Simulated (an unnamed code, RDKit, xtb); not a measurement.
# C5H4BrF2N: which of the isomers drawn lies lowest?, part 2 of 2

Which of a sample of isomers of C5H4BrF2N is the most stable in the gas at 298.15 K, and what are its properties? The sample is small against all isomers, and the most stable one of this formula need not be in it.

xtb, the unnamed code and PySCF; isolated molecules. Earlier steps stand in the parts before.

## Step 7: Vibrations and thermal terms

The lowest few in one piece go on as finalists. In this search the thermal terms come from GFN2-xTB at its own nearest minimum. The first, c711a:

start.xyz

```xyz
13
c711a
C      0.175792     0.355520    -1.402193
C      0.893315    -0.064644    -0.178190
C      1.724453     0.129817     1.890255
C      2.066808    -1.131532     1.445841
C      1.537626    -1.247679     0.136822
Br     1.682143    -2.740168    -0.977355
F     -1.104603     0.705964    -1.113415
F      0.752406     1.458091    -1.947250
N      1.023275     0.755776     0.907105
H      0.167329    -0.452014    -2.151134
H      0.642776     1.691468     0.956240
H      1.932756     0.620681     2.838153
H      2.629063    -1.886234     1.989243
```

On the command line:

```
$ xtb start.xyz --gfn 2 --ohess tight
```

The log of the run (excerpt; [...] marks lines left out):

```text
* xtb version 6.7.1
[...]
          :  # basis functions                  46          :
[...]
          :  # electrons                        50          :
[...]
          :  Hamiltonian                  GFN2-xTB          :
[...]
          :  net charge                          0          :
          :  unpaired electrons                  0          :
[...]
   *** convergence criteria satisfied after 14 iterations ***
[...]
   *** GEOMETRY OPTIMIZATION CONVERGED AFTER 5 ITERATIONS ***
[...]
   *** convergence criteria satisfied after 3 iterations ***
[...]
         ::                     SUMMARY                     ::
         :::::::::::::::::::::::::::::::::::::::::::::::::::::
         :: total energy             -29.216365638814 Eh    ::
         :: gradient norm              0.000468686157 Eh/a0 ::
         :: HOMO-LUMO gap              4.428960777969 eV    ::
         ::.................................................::
         :: SCC energy               -29.483062441902 Eh    ::
         :: -> isotropic ES            0.034611628422 Eh    ::
         :: -> anisotropic ES          0.000914763867 Eh    ::
         :: -> anisotropic XC         -0.005661469544 Eh    ::
         :: -> dispersion             -0.011142495682 Eh    ::
         :: repulsion energy           0.266696803088 Eh    ::
         :: add. restraining           0.000000000000 Eh    ::
         :: total charge               0.000000000000 e     ::
         :::::::::::::::::::::::::::::::::::::::::::::::::::::
[...]
        25        2.0000           -0.4052450             -11.0273 (HOMO)
        26                         -0.2424842              -6.5983 (LUMO)
[...]
molecular dipole:
                 x           y           z       tot (Debye)
 q only:        0.302       0.392       1.092
   full:        0.224       0.832       1.344       4.057
molecular quadrupole (traceless):
[...]
          | TOTAL ENERGY              -29.216365638849 Eh   |
          | TOTAL ENTHALPY            -29.124505517481 Eh   |
          | TOTAL FREE ENERGY         -29.168754448469 Eh   |
          | GRADIENT NORM               0.000468441618 Eh/α |
[...]
```

## Step 8: Zero-point energy and free-energy terms

As xtb prints them, at 298.15 K, with its own treatment of low modes:

| label | SMILES | spin | lowest mode (cm⁻¹) | zero-point (kcal/mol) | G − E (kcal/mol) |
| --- | --- | --- | --- | --- | --- |
| c711a | FC(F)c1[nH]ccc1Br | singlet | 33 | 51.8 | 29.9 |
| c901c | N#C/C=C/CC(F)(F)Br | singlet | 34 | 49.6 | 26.6 |
| c711at | FC(F)c1[nH]ccc1Br | triplet | 30 | 50.1 | 27.3 |

## Step 9: Energies at the top level

Each finalist gets a single point at CCSD(T)/def2-SVP + MP2/def2-TZVPP - MP2/def2-SVP.

c711a, CCSD(T)/def2-SVP:

input.yaml

```yaml
crystal:
  periodic: [false, false, false]
  atoms:
    - {symbol: C, position_ang: [0.175792, 0.355520, -1.402193]}
    - {symbol: C, position_ang: [0.893315, -0.064644, -0.178190]}
    - {symbol: C, position_ang: [1.724453, 0.129817, 1.890255]}
    - {symbol: C, position_ang: [2.066808, -1.131532, 1.445841]}
    - {symbol: C, position_ang: [1.537626, -1.247679, 0.136822]}
    - {symbol: Br, position_ang: [1.682143, -2.740168, -0.977355]}
    - {symbol: F, position_ang: [-1.104603, 0.705964, -1.113415]}
    - {symbol: F, position_ang: [0.752406, 1.458091, -1.947250]}
    - {symbol: "N", position_ang: [1.023275, 0.755776, 0.907105]}
    - {symbol: H, position_ang: [0.167329, -0.452014, -2.151134]}
    - {symbol: H, position_ang: [0.642776, 1.691468, 0.956240]}
    - {symbol: H, position_ang: [1.932756, 0.620681, 2.838153]}
    - {symbol: H, position_ang: [2.629063, -1.886234, 1.989243]}
basis:
  gaussian:
    orbitals: def2-SVP
correlation:
  method: ccsd_t
  frozen_orbitals: {Br: 9, H: 0, F: 1, C: 1, "N": 1}
```

On the command line:

```
$ dft run input.yaml --threads 4 --pin off --max-ram 7830MiB --events-out events.jsonl --progress --plain --runs-dir runs
```

The log of the run (excerpt; [...] marks lines left out):

```text
Warning: RAYON_NUM_THREADS=4 ignored (pool sized by the plan → 4); use --threads N
Functional definition: HF
  name "HF"
[...]
1640 factors; integrals over basis functions are off by at most 1.4e-3 eV
[...]
mean field -82089.50258138 eV, -3016.7335776024 hartree, gradient 2.2e-6 eV, S^2 0.000000; 0 other end points of the search recorded, 0 dependent functions left out
17 core orbitals not correlated: weight in the atoms' cores, before any rotation towards them, 1.000 or more for the frozen orbitals, at most 0.000 for the correlated occupied ones
reference -82089.50258138 eV, -3016.7335776024 hartree; 30, 30 occupied and 117, 117 virtual orbitals, 1640 factors
second order -38.48801051 eV of doubles, -0.00000000 eV of singles
cycle   1  -38.20860036 eV  change    2.8e-1 eV  update   1.4e-1
[...]
cycle   9  -39.30376384 eV  change   -4.7e-5 eV  update   4.5e-5
perturbative correction -1.28656304 eV, -0.0472803197 hartree
Total energy: -82130.09290826 eV, -3018.2252446021 hartree
```

It took 1.9 min on 4 threads of Arm Neoverse V1, shared host; peak memory 2 GiB.

## Step 10: c711a at MP2/def2-TZVPP

input.yaml: that of step 9 with these lines changed.

```diff
@@ -18,5 +18,5 @@
   gaussian:
-    orbitals: def2-SVP
+    orbitals: def2-TZVPP
 correlation:
-  method: ccsd_t
+  method: mp2
   frozen_orbitals: {Br: 9, H: 0, F: 1, C: 1, "N": 1}
```

On the command line:

```
$ dft run input.yaml --threads 4 --pin off --max-ram 7830MiB --events-out events.jsonl --progress --plain --runs-dir runs
```

The log of the run:

```text
Warning: RAYON_NUM_THREADS=4 ignored (pool sized by the plan → 4); use --threads N
[... 2 set-up lines as earlier in the session ...]
  exchange = exact_x
  correlation = 0
2240 factors; integrals over basis functions are off by at most 9.9e-4 eV
mean field evaluation 1: about -82106.8514 eV, gradient 4.6e1 eV
mean field evaluation 2: about -82107.3469 eV, gradient 4.6e1 eV
mean field evaluation 4: about -82112.2180 eV, gradient 5.4e0 eV
mean field evaluation 8: about -82112.3101 eV, gradient 4.2e-1 eV
mean field evaluation 16: about -82112.3111 eV, gradient 2.1e-6 eV
mean field -82112.31109990 eV, -3017.5717751979 hartree, gradient 2.1e-6 eV, S^2 0.000000; 0 other end points of the search recorded, 0 dependent functions left out
17 core orbitals not correlated: weight in the atoms' cores, before any rotation towards them, 1.000 or more for the frozen orbitals, at most 0.000 for the correlated occupied ones
reference -82112.31109990 eV, -3017.5717751979 hartree; 30, 30 occupied and 305, 305 virtual orbitals, 2240 factors
second order -48.09357209 eV of doubles, -0.00000000 eV of singles
Total energy: -82160.40467199 eV, -3019.3391813731 hartree
```

Run time: 17 s. Hardware: 4 threads of Arm Neoverse V1, shared host; peak memory 1.5 GiB.

## Step 11: c901c at CCSD(T)/def2-SVP

input.yaml

```yaml
crystal:
  periodic: [false, false, false]
  atoms:
    - {symbol: C, position_ang: [1.398540, 0.604325, -3.187404]}
    - {symbol: C, position_ang: [0.694196, 0.299348, -1.985473]}
    - {symbol: C, position_ang: [1.287651, -0.247605, -0.915258]}
    - {symbol: C, position_ang: [0.571740, -0.551789, 0.354003]}
    - {symbol: C, position_ang: [0.739388, -1.985140, 0.817352]}
    - {symbol: Br, position_ang: [-0.034963, -3.250868, -0.450049]}
    - {symbol: F, position_ang: [0.146778, -2.156581, 1.999509]}
    - {symbol: F, position_ang: [2.034515, -2.282570, 0.965299]}
    - {symbol: N, position_ang: [1.956361, 0.861487, -4.171057]}
    - {symbol: H, position_ang: [-0.375334, 0.535930, -1.978158]}
    - {symbol: H, position_ang: [2.356080, -0.483360, -0.951710]}
    - {symbol: H, position_ang: [0.987424, 0.060276, 1.175441]}
    - {symbol: H, position_ang: [-0.502549, -0.334047, 0.282406]}
basis:
  gaussian:
    orbitals: def2-SVP
correlation:
  method: ccsd_t
  frozen_orbitals: {Br: 9, H: 0, F: 1, C: 1, "N": 1}
```

On the command line:

```
$ dft run input.yaml --threads 4 --pin off --max-ram 7830MiB --events-out events.jsonl --progress --plain --runs-dir runs
```

The log of the run (excerpt; [...] marks lines left out):

```text
Warning: RAYON_NUM_THREADS=4 ignored (pool sized by the plan → 4); use --threads N
[... 2 set-up lines as earlier in the session ...]
[...]
1642 factors; integrals over basis functions are off by at most 1.2e-3 eV
[...]
mean field -82089.00641237 eV, -3016.7153437275 hartree, gradient 9.2e-7 eV, S^2 0.000000; 0 other end points of the search recorded, 0 dependent functions left out; unrestricted orbitals would lower it
17 core orbitals not correlated: weight in the atoms' cores, before any rotation towards them, 1.000 or more for the frozen orbitals, at most 0.000 for the correlated occupied ones
reference -82089.00641237 eV, -3016.7153437275 hartree; 30, 30 occupied and 117, 117 virtual orbitals, 1642 factors
second order -38.28146438 eV of doubles, -0.00000000 eV of singles
cycle   1  -38.10106197 eV  change    1.8e-1 eV  update   1.4e-1
[...]
cycle   9  -39.31037086 eV  change   -5.2e-6 eV  update   5.5e-5
perturbative correction -1.27705524 eV, -0.0469309144 hartree
Total energy: -82129.59383846 eV, -3018.2069041254 hartree
```

Wall time 1.9 min (4 threads of Arm Neoverse V1, shared host); peak memory 2 GiB.

For c901c the log finds that unrestricted Hartree-Fock orbitals lie lower, a sign to watch the closed-shell reference there.

## Step 12: The ranking

Energies in kcal/mol from c711a; G adds the thermal terms to the CCSD(T)/def2-SVP + MP2/def2-TZVPP - MP2/def2-SVP energy. The columns left of the relaxed level are at the tight-binding geometries.

```csv
label,SMILES,spin,r2SCAN-D4/def2-SVP,PBE0-D3(BJ)/def2-SVP,HF/def2-SVP,MP2/def2-SVP,CCSD(T)/def2-SVP + MP2/def2-TZVPP - MP2/def2-SVP,G,share at equilibrium,T1
c711a,FC(F)c1[nH]ccc1Br,singlet,0.0,0.0,0.0,0.0,0.0,0.0,100.0 %,0.010
c901c,N#C/C=C/CC(F)(F)Br,singlet,22.7,25.7,11.4,16.2,12.8,9.6,< 0.1 %,0.011
c711at,FC(F)c1[nH]ccc1Br,triplet,94.8,79.6,57.1,100.0,85.0,82.4,< 0.1 %,0.021
```

Lowest found: c711a, `FC(F)c1[nH]ccc1Br`, a singlet. Bond lengths: C1–C2 1.480 Å, C3–C4 1.380 Å, C2–C5 1.383 Å, C4–C5 1.417 Å, C5–Br6 1.868 Å, C1–F7 1.359 Å, C1–F8 1.358 Å, C2–N9 1.367 Å, C3–N9 1.360 Å, C1–H10 1.101 Å, N9–H11 1.011 Å, C3–H12 1.088 Å, C4–H13 1.087 Å. Some angles: C1–C2–C5 131.1°, C1–C2–N9 122.2°, C5–C2–N9 106.8°, C2–C1–F7 110.8°, C2–C1–F8 110.9°, F7–C1–F8 106.0°, C3–C4–C5 106.2°, C4–C3–N9 108.4°, C2–C5–C4 108.3°, C2–C5–Br6 125.7°.

```xyz
13

C     0.1758    0.3555   -1.4022
C     0.8933   -0.0646   -0.1782
C     1.7245    0.1298    1.8903
C     2.0668   -1.1315    1.4458
C     1.5376   -1.2477    0.1368
Br    1.6821   -2.7402   -0.9774
F    -1.1046    0.7060   -1.1134
F     0.7524    1.4581   -1.9472
N     1.0233    0.7558    0.9071
H     0.1673   -0.4520   -2.1511
H     0.6428    1.6915    0.9562
H     1.9328    0.6207    2.8382
H     2.6291   -1.8862    1.9892
```

## Step 13: Summary of results

What follows sums up all 2 parts.

| quantity | value |
| --- | --- |
| lowest structure found | FC(F)c1[nH]ccc1Br, singlet |
| next finalist | N#C/C=C/CC(F)(F)Br, singlet, 9.6 kcal/mol higher in G |
| share at equilibrium, among the finalists | 100.0 % |
| funnel | 13 starts, 13 minima at GFN2-xTB, 6 screening runs, 3 relaxed, 3 ranked |

What this shows: The search ends on `FC(F)c1[nH]ccc1Br`. The margin of 9.6 kcal/mol over the next finalist is beyond the usual error of the last level; it says nothing of structures that weren't ranked. r2SCAN-D4/def2-SVP, PBE0-D3(BJ)/def2-SVP, HF/def2-SVP and MP2/def2-SVP already put its bonding pattern lowest among the structures in one piece. The search is not exhaustive (a finite list of starts, one conformer a finalist), so a lower isomer can't be ruled out. Only 5 drawn patterns were tried, so whole families of isomers are missing, and the result ranks this sample alone. The lowest isomer need not be the one that is made and kept in a bottle, which depends on barriers.
